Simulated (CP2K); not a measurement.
**TaNH3O2F (SMILES [NH2][Ta](=[O])([OH])[F]) at PM6**

What is the energy difference between two shapes of TaNH3O2F at PM6? 

The results are computed with CP2K 2026.2.

1 further run of the same task is left out (set aside as unsound or not needed).

## (1) Starting point

The species is TaNH3O2F (8 atoms), meant as a singlet with charge 0. SMILES: `[NH2][Ta](=[O])([OH])[F]`. The shape comes from GFN2-xTB, which is rough for such elements, and wasn't checked as a minimum. This is one conformer, not always the lowest.

Bond lengths: N1–Ta2 1.985 Å, Ta2–O3 1.711 Å, Ta2–O4 1.832 Å, Ta2–F5 1.892 Å, N1–H6 1.015 Å, N1–H7 1.016 Å, O4–H8 0.959 Å. Angles: N1–Ta2–O3 102.3°, N1–Ta2–O4 111.6°, N1–Ta2–F5 106.4°, O3–Ta2–O4 113.4°, O3–Ta2–F5 109.0°, O4–Ta2–F5 113.4°, Ta2–N1–H6 126.5°, Ta2–N1–H7 125.9°, Ta2–O4–H8 153.8°, H6–N1–H7 107.3°.

## (2) A single-point energy at PM6

Contents of qs.inp:

```
&GLOBAL
   PROJECT_NAME qs
   RUN_TYPE ENERGY
   PRINT_LEVEL MEDIUM
&END GLOBAL

&FORCE_EVAL
   METHOD Quickstep
   &DFT
      CHARGE 0
      MULTIPLICITY 1
      &QS
         METHOD PM6
         EPS_DEFAULT 1.0E-10
         &SE
            &COULOMB
               CUTOFF [angstrom] 50
               RC_RANGE [angstrom] 0
            &END COULOMB
            &EXCHANGE
               CUTOFF [angstrom] 50
               RC_RANGE [angstrom] 0
            &END EXCHANGE
         &END SE
      &END QS
      &POISSON
         PERIODIC NONE
         POISSON_SOLVER ANALYTIC
      &END POISSON
      &SCF
         SCF_GUESS ATOMIC
         EPS_SCF 1.0E-07
         MAX_SCF 80
         ADDED_MOS 4
         &DIAGONALIZATION
            ALGORITHM STANDARD
         &END DIAGONALIZATION
         &MIXING
            METHOD DIRECT_P_MIXING
            ALPHA 0.4
         &END MIXING
         &SMEAR ON
            METHOD FERMI_DIRAC
            ELECTRONIC_TEMPERATURE [K] 300
         &END SMEAR
      &END SCF
      &PRINT
         &MOMENTS
            PERIODIC F
            REFERENCE COM
            MAX_MOMENT 1
         &END MOMENTS
         &MO ON
            ENERGIES T
            OCCUPATION_NUMBERS T
            NDIGITS 6
            &EACH
               QS_SCF 0
            &END EACH
            ADD_LAST NUMERIC
         &END MO
         &HIRSHFELD OFF
         &END HIRSHFELD
      &END PRINT
   &END DFT
   &SUBSYS
      &CELL
         ABC [angstrom] 15.3 15.9 15.2
         PERIODIC NONE
      &END CELL
      &COORD
         N     -0.614520     1.183280     0.593820
         Ta     0.556160    -0.296280    -0.021570
         O      0.863420    -1.146750     1.431010
         O     -0.265760    -1.317790    -1.301700
         F      2.162160     0.506690    -0.617760
         H     -0.890470     1.375800     1.551230
         H     -1.138730     1.816140    -0.004370
         H     -0.672260    -2.121080    -1.630650
      &END COORD
      &TOPOLOGY
         &CENTER_COORDINATES
         &END CENTER_COORDINATES
      &END TOPOLOGY
   &END SUBSYS
&END FORCE_EVAL
```

Command:

```sh
OMP_NUM_THREADS=1 cp2k.psmp -i qs.inp -o qs.out
```

Output:

```text
CP2K| version string:                                       CP2K version 2026.2
[...]
 GLOBAL| Method name                                                        CP2K
[...]
 GLOBAL| Run type                                                         ENERGY
[...]
                             - Atoms:                                          8
[...]
                             - Spherical basis functions:                     28
[...]
 Number of electrons:                                                         32
[...]
     1 P_Mix/Diag. 0.40E+00    0.0     1.05500169       -45.5828800619 -4.56E+01
[...]
    21 DIIS/Diag.  0.38E-07    0.0     0.00000005       -51.8349286591 -1.14E-13
  *** SCF run converged in    21 steps ***
  Core-core repulsion energy [eV]:                           2129.63988484705260
  Core Hamiltonian energy [eV]:                             -2391.80896307496505
  Two-electron integral energy [eV]:                        -2296.66212538410127
  Electronic energy [eV]:                                   -3540.14002576701569
  Electronic entropic energy:                                  -0.00000000000000
  Fermi energy:                                                -0.00913763385522
  Total energy [eV]:                                        -1410.50014091996309
  Atomic reference energy [eV]:                              1399.49145217200498
  Heat of formation [kcal/mol]:                              -253.86641355256424
[...]
 SE_DIPOLE| Moment [Debye]          4.24518603       0.66295618       0.35408721
 SE_DIPOLE| Derivative [a.u.]       0.00000000       0.00000000       0.00000000
 ENERGY| Total FORCE_EVAL ( QS ) energy [hartree]            -51.834928659099340
[...]
```

It took 0.84 s on 1 thread of Intel Xeon 6975P-C (Granite Rapids), shared host; peak memory 0.19 GiB.

## (3) The distorted shape, same level

Contents of run.inp:

```
&GLOBAL
   PROJECT_NAME run
   RUN_TYPE ENERGY
   PRINT_LEVEL MEDIUM
&END GLOBAL
&FORCE_EVAL
   METHOD QS
   &DFT
      CHARGE 0
      MULTIPLICITY 1
      &QS
         METHOD PM6
         EPS_DEFAULT 1.0E-10
         &SE
            &COULOMB
               CUTOFF [angstrom] 50
               RC_RANGE [angstrom] 0
            &END COULOMB
            &EXCHANGE
               CUTOFF [angstrom] 50
               RC_RANGE [angstrom] 0
            &END EXCHANGE
         &END SE
      &END QS
      # isolated system
      &POISSON
         PERIODIC NONE
         POISSON_SOLVER ANALYTIC
      &END POISSON
      # SCF settings
      &SCF
         SCF_GUESS ATOMIC
         EPS_SCF 1.0E-07
         MAX_SCF 80
         ADDED_MOS 4
         &DIAGONALIZATION
            ALGORITHM STANDARD
         &END DIAGONALIZATION
         &MIXING
            METHOD DIRECT_P_MIXING
            ALPHA 0.4
         &END MIXING
         &SMEAR ON
            METHOD FERMI_DIRAC
            ELECTRONIC_TEMPERATURE [K] 300
         &END SMEAR
      &END SCF
      &PRINT
         &MOMENTS
            PERIODIC F
            REFERENCE COM
            MAX_MOMENT 1
         &END MOMENTS
         &MO ON
            ENERGIES T
            OCCUPATION_NUMBERS T
            NDIGITS 6
            &EACH
               QS_SCF 0
            &END EACH
            ADD_LAST NUMERIC
         &END MO
         &HIRSHFELD OFF
         &END HIRSHFELD
      &END PRINT
   &END DFT
   &SUBSYS
      &CELL
         ABC [angstrom] 15.3 16 15
         PERIODIC NONE
      &END CELL
      &COORD
         N     -0.556150     1.112620     0.583941
         Ta     0.598626    -0.330565    -0.055274
         O      0.939875    -1.262085     1.364497
         O     -0.248636    -1.304047    -1.389284
         F      2.149875     0.462530    -0.550179
         H     -0.926077     1.356536     1.471811
         H     -1.192911     1.843647    -0.049998
         H     -0.723462    -2.160906    -1.555224
      &END COORD
      &TOPOLOGY
         &CENTER_COORDINATES
         &END CENTER_COORDINATES
      &END TOPOLOGY
   &END SUBSYS
&END FORCE_EVAL
```

Command:

```sh
OMP_NUM_THREADS=1 cp2k.psmp -i run.inp > run.out 2>&1
```

Output:

```text
CP2K| version string:                                       CP2K version 2026.2
[...]
 GLOBAL| Method name                                                        CP2K
[...]
 GLOBAL| Run type                                                         ENERGY
[...]
                             - Atoms:                                          8
[...]
                             - Spherical basis functions:                     28
[...]
 Number of electrons:                                                         32
[...]
     1 P_Mix/Diag. 0.40E+00    0.0     1.04409242       -45.6503301231 -4.57E+01
[...]
    21 DIIS/Diag.  0.37E-07    0.0     0.00000007       -51.8152591059  7.11E-15
  *** SCF run converged in    21 steps ***
  Core-core repulsion energy [eV]:                           2134.26742320890889
  Core Hamiltonian energy [eV]:                             -2388.48147965336966
  Two-electron integral energy [eV]:                        -2311.50169742377057
  Electronic energy [eV]:                                   -3544.23232836525494
  Electronic entropic energy:                                  -0.00000000000000
  Fermi energy:                                                -0.00623558371387
  Total energy [eV]:                                        -1409.96490515634582
  Atomic reference energy [eV]:                              1399.49145217200498
  Heat of formation [kcal/mol]:                              -241.52358264640665
[...]
 SE_DIPOLE| Moment [Debye]          4.10392547       0.07117039       0.53524710
 SE_DIPOLE| Derivative [a.u.]       0.00000000       0.00000000       0.00000000
 ENERGY| Total FORCE_EVAL ( QS ) energy [hartree]            -51.815259105855056
[...]
```

Run time: 0.92 s. Hardware: 1 thread of Intel Xeon 6975P-C (Granite Rapids), shared host; peak memory 0.19 GiB.

## (4) What came out

At PM6:

```
                              quantity            value
             first shape: total energy     -51.83493 Eh
            first shape: dipole moment           4.31 D
              first shape: HOMO energy         -8.52 eV
              first shape: LUMO energy          0.63 eV
            first shape: HOMO–LUMO gap          9.15 eV
        first shape: heat of formation  -253.9 kcal/mol
         distorted shape: total energy     -51.81526 Eh
        distorted shape: dipole moment           4.14 D
          distorted shape: HOMO energy         -8.52 eV
          distorted shape: LUMO energy          0.71 eV
        distorted shape: HOMO–LUMO gap          9.23 eV
    distorted shape: heat of formation  -241.5 kcal/mol
energy change with the atoms displaced         0.535 eV
```

What this shows: With the atoms displaced the energy rises by 0.54 eV (51.6 kJ/mol). The first shape isn't relaxed at this level, so the change isn't measured from a minimum.
